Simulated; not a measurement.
# Cs3C5: from a guess to a relaxed structure

Aim: relax a trial structure of Cs3C5 and see where it ends.

Method: DFT PBE, scalar-relativistic, plane waves, PAW.

2 further runs of the same task are left out: 1 that didn't finish, 1 set aside as unsound or not needed.

### Step 1. The starting structure

It takes space group Pm-3m (No. 221, cubic). Conventional cell: a = 6.450 Å, b = 6.450 Å, c = 6.450 Å, α = 90.00°, β = 90.00°, γ = 90.00°. Around Cs (site symmetry 4/mmm) lie 6 C at 3.22 Å. Around C (site symmetry m-3m) lie 6 Cs at 3.22 Å. Around C (site symmetry 4/mmm) lie 4 Cs at 3.22 Å and 2 C at 3.22 Å. C (site symmetry m-3m) has 6 C at 3.22 Å as nearest neighbours.

As a file:

```xyz
8
Lattice="6.4496 0.0000 0.0000 0.0000 6.4496 0.0000 0.0000 0.0000 6.4496" Properties=species:S:1:pos:R:3 pbc="T T T"
Cs    3.2248    0.0000    0.0000
Cs    0.0000    3.2248    0.0000
Cs    0.0000    0.0000    3.2248
C     0.0000    0.0000    0.0000
C     0.0000    3.2248    3.2248
C     3.2248    0.0000    3.2248
C     3.2248    3.2248    0.0000
C     3.2248    3.2248    3.2248
```

The cell is invented: random cell by space group and Wyckoff sites (Pm-3m, No. 221). The dimensions are guesses.

### Step 2. The guess as it stands, on a coarse mesh

Contents of input.yaml:

```yaml
crystal:
  lattice:
    - [6.44957438, 0.0, 0.0]
    - [0.0, 6.44957438, 0.0]
    - [0.0, 0.0, 6.44957438]
  atoms:
    - { symbol: Cs, position: [0.5, 0.0, 0.0] }
    - { symbol: Cs, position: [0.0, 0.5, 0.0] }
    - { symbol: Cs, position: [0.0, 0.0, 0.5] }
    - { symbol: C, position: [0.0, 0.0, 0.0] }
    - { symbol: C, position: [0.0, 0.5, 0.5] }
    - { symbol: C, position: [0.5, 0.0, 0.5] }
    - { symbol: C, position: [0.5, 0.5, 0.0] }
    - { symbol: C, position: [0.5, 0.5, 0.5] }
basis:
  ecutwfc: 420
kpoints:
  mp_grid: { grid: [4, 4, 4] }
hamiltonian:
  xc: pbe
scf:
  occupations: { method: gaussian, width: 0.1 }
  lower_state_search: "off"
output:
  forces: true
  stress: true
  eigenvalues: true
```

Started as:

```
dft run input.yaml --threads 1 --pin off --max-ram 2048MiB --backend cpu --events-out ev --progress --plain --runs-dir out
```

Standard output (excerpt; [...] marks lines left out):

```text
[...]
SCF converged after 9 iterations
Free energy (F): -18235.843238 eV
[...]
E sigma→0 (E₀):  -18235.760838 eV
Entropy (-TS):   -0.164801 eV (-20.600 meV/atom)
Fermi energy:    2.496095 eV
[...]
--- Forces (eV/Å), atoms counted from 1 ---
  atom   1  Cs     0.00000000    -0.00000000     0.00000000
  atom   2  Cs     0.00000000    -0.00000000     0.00000000
  atom   3  Cs     0.00000000    -0.00000000    -0.00000000
  atom   4  C     -0.00000000    -0.00000000     0.00000000
  atom   5  C      0.00000000     0.00000000     0.00000000
  atom   6  C     -0.00000000    -0.00000000     0.00000000
  atom   7  C      0.00000000     0.00000000     0.00000000
  atom   8  C      0.00000000    -0.00000000    -0.00000000
[...]
--- Stress (GPa, compression-positive) ---
       -3.583066       0.000000       0.000000
        0.000000      -3.583066       0.000000
        0.000000       0.000000      -3.583066
  P = ⅓ Tr σ = -3.5831 GPa (-35.831 kbar)
--- Band table (eV; the first three rows and the last of 10) ---
[...]
```

It took 4.2 s on 1 thread of Arm Neoverse V2, shared host; peak memory 0.44 GiB.

Read-out: pressure -3.6 GPa, largest force 0.00 eV/Å, gap on this mesh none (metal). A cheap, loose relaxation comes first.

### Step 3. Spin check on a coarse mesh

Contents of input.yaml:

```yaml
crystal:
  lattice:
    - [6.44957438, 0.0, 0.0]
    - [0.0, 6.44957438, 0.0]
    - [0.0, 0.0, 6.44957438]
  atoms:
    - { symbol: Cs, position: [0.5, 0.0, 0.0] }
    - { symbol: Cs, position: [0.0, 0.5, 0.0] }
    - { symbol: Cs, position: [0.0, 0.0, 0.5] }
    - { symbol: C, position: [0.0, 0.0, 0.0], spin: 1.0 }
    - { symbol: C, position: [0.0, 0.5, 0.5], spin: 1.0 }
    - { symbol: C, position: [0.5, 0.0, 0.5], spin: 1.0 }
    - { symbol: C, position: [0.5, 0.5, 0.0], spin: 1.0 }
    - { symbol: C, position: [0.5, 0.5, 0.5], spin: 1.0 }
basis:
  ecutwfc: 420
kpoints:
  mp_grid: { grid: [4, 4, 4] }
hamiltonian:
  xc: pbe
scf:
  occupations: { method: gaussian, width: 0.1 }
  lower_state_search: "off"
output:
  forces: true
  stress: true
  eigenvalues: true
  populations: true
magnetization:
  spin_polarized: true
```

Started as:

```
dft run input.yaml --threads 1 --pin off --max-ram 2048MiB --backend cpu --events-out ev --progress --plain --runs-dir out
```

Standard output:

```text
[... 58 lines left out ...]
SCF 1 converged in 28 iterations: F = -18239.281085 eV  dr2 = 1.17e-8
SCF converged after 28 iterations
Magnetization: 8.4256 μB (27.7128 up, 19.2872 down)
Absolute magnetization: 11.1325 μB (∫|ρ↑−ρ↓|, with the PAW one-centre terms)
Spin contamination: 1.0121 ħ² per cell (⟨S²⟩ above its minimum at these occupations)
Per-site moments (μB) at R_I (Å): [(0.1197595236266577, 1.330224715875), (0.11975952362665718, 1.330224715875), (0.11975952362665734, 1.330224715875), (2.2902724700109776, 1.330224715875), (1.916987751234285, 1.330224715875), (1.916987751234284, 1.330224715875), (1.9169877512342828, 1.330224715875), (-1.2661645410315345, 1.330224715875)]
Free energy (F): -18239.281085 eV
Harris-Foulkes:  -18239.281085 eV  (|F-HF|=8.52e-9)
Internal energy: -18239.219591 eV  (E = F + TS)
E sigma→0 (E₀):  -18239.250338 eV
Entropy (-TS):   -0.061494 eV (-7.687 meV/atom)
Fermi energy:    2.254133 eV
--- Per-component energies (eV) ---
  E_band       = -234.389957
  E_kinetic    = 813.240456
  E_local      = -1349.890547  (includes V_loc(G=0)·N_el)
  E_nonlocal   = 234.500263
  E_hartree    = 403.569947
  E_xc         = -746.011949
  E_vxc        = -653.179866  (∫ρ·V_xc dr)
  E_paw        = -15688.530208  (= ΣΔE_a)
  E_vpaw       = -86.200644  (= ΣTr[D̂ρ^β])
  E_aug_tail   = 0.000007  (compensation charges beyond the density's cutoff)
  E_ewald      = -1906.097559
  E_smearing   = -0.061494  (= −TS)
  E_closure    = -0.000000  (closes the sum)
  Σ components = -18239.281085   (vs F -18239.281085, Δ=0.00e0)
--- Forces (eV/Å), atoms counted from 1 ---
  atom   1  Cs     0.00000000    -0.00000000    -0.00000000
  atom   2  Cs     0.00000000    -0.00000000     0.00000000
  atom   3  Cs     0.00000000    -0.00000000    -0.00000000
  atom   4  C     -0.00000000     0.00000000    -0.00000000
  atom   5  C      0.00000000     0.00000000     0.00000000
  atom   6  C      0.00000000    -0.00000000     0.00000000
  atom   7  C     -0.00000000     0.00000000    -0.00000000
  atom   8  C      0.00000000    -0.00000000    -0.00000000
  max |Σ_I F_I| component: 3.28e-29 eV/Å
--- Stress (GPa, compression-positive) ---
       -0.528193       0.000000       0.000000
        0.000000      -0.528193       0.000000
        0.000000       0.000000      -0.528193
  P = ⅓ Tr σ = -0.5282 GPa (-5.282 kbar)
--- Band table (eV; the first three rows and the last of 20) ---
  k-point 0 ↑: bands = ["-18.5890", "-18.5080", "-18.5080", "-6.6545", "-6.6456", "-6.4708", "-6.4708", "-5.8385", "-5.8385", "-5.8385", "-5.4568", "-5.4568", "-5.4568", "-5.2786", "-5.2786", "-5.2786", "-4.0170", "1.7362", "1.7362", "1.7362", "2.2028", "2.2028", "2.2028", "2.2490", "2.2490", "2.2490", "2.2978", "2.2978", "2.2978", "5.0006", "5.0006", "5.0006", "6.1518", "6.1518"]
  k-point 1 ↑: bands = ["-18.5784", "-18.5180", "-18.5076", "-6.8848", "-6.8193", "-6.6934", "-6.5085", "-5.7959", "-5.7959", "-5.4742", "-5.4742", "-5.3929", "-5.3080", "-5.3080", "-5.1145", "-5.0290", "-4.0604", "1.6831", "1.7121", "1.7121", "1.8308", "1.8791", "2.1717", "2.1812", "2.1812", "2.2295", "2.2295", "2.2659", "2.2659", "4.6278", "4.9870", "4.9870", "6.2685", "6.6413"]
  k-point 2 ↑: bands = ["-18.5614", "-18.5343", "-18.5071", "-7.0300", "-6.9741", "-6.8482", "-6.5038", "-5.7388", "-5.7388", "-5.5098", "-5.5098", "-5.3336", "-5.3336", "-4.9347", "-4.9209", "-4.8301", "-4.1014", "1.3882", "1.4416", "1.5267", "1.6868", "1.6868", "2.1631", "2.1631", "2.2177", "2.2177", "2.2286", "2.2286", "2.4381", "4.1969", "4.9743", "4.9743", "6.4245", "7.7226"]
  k-point 9 ↓: bands = ["-18.4421", "-18.4421", "-18.4421", "-6.2521", "-6.1640", "-5.9542", "-5.9542", "-5.9542", "-5.1483", "-5.1483", "-5.0929", "-5.0929", "-5.0929", "-2.9866", "-2.9866", "-2.9866", "-2.4484", "2.4354", "2.4354", "2.4354", "3.2442", "3.2442", "3.2442", "3.5174", "3.9803", "3.9803", "3.9803", "4.1080", "4.1080", "4.1080", "4.4512", "4.4512", "8.8996", "9.1664"]
--- Löwdin populations: 8 sites ---
  site symbol       q [e]    m [muB]
     0     Cs      8.1468     0.0815
     1     Cs      8.1468     0.0815
     2     Cs      8.1468     0.0815
     3      C      4.6918     2.7335
     4      C      4.4744     2.2581
     5      C      4.4744     2.2581
     6      C      4.4744     2.2581
     7      C      4.2214    -1.4742
  spilling = 0.004750 (of n_electrons = 47.000000)
```

Run time: 23 s. Hardware: 1 thread of Arm Neoverse V2, shared host; peak memory 0.53 GiB.

Per atom:

```csv
atom,moment in the atom's sphere (μB),Löwdin electrons
Cs1,0.12,8.15
Cs2,0.12,8.15
Cs3,0.12,8.15
C4,2.29,4.69
C5,1.92,4.47
C6,1.92,4.47
C7,1.92,4.47
C8,-1.27,4.22
```

The Löwdin counts miss 0.22 of the 47 electrons, which the atomic orbitals do not span, so they are no charges.

The same cell is solved with trial moments on C. The largest site moment that stays is 2.29 μB and the cell's total 8.43 μB. The workflow keeps spin only above 0.25 μB on a site, so spin is kept from here on.

(Part 1 of 3 ends here.)
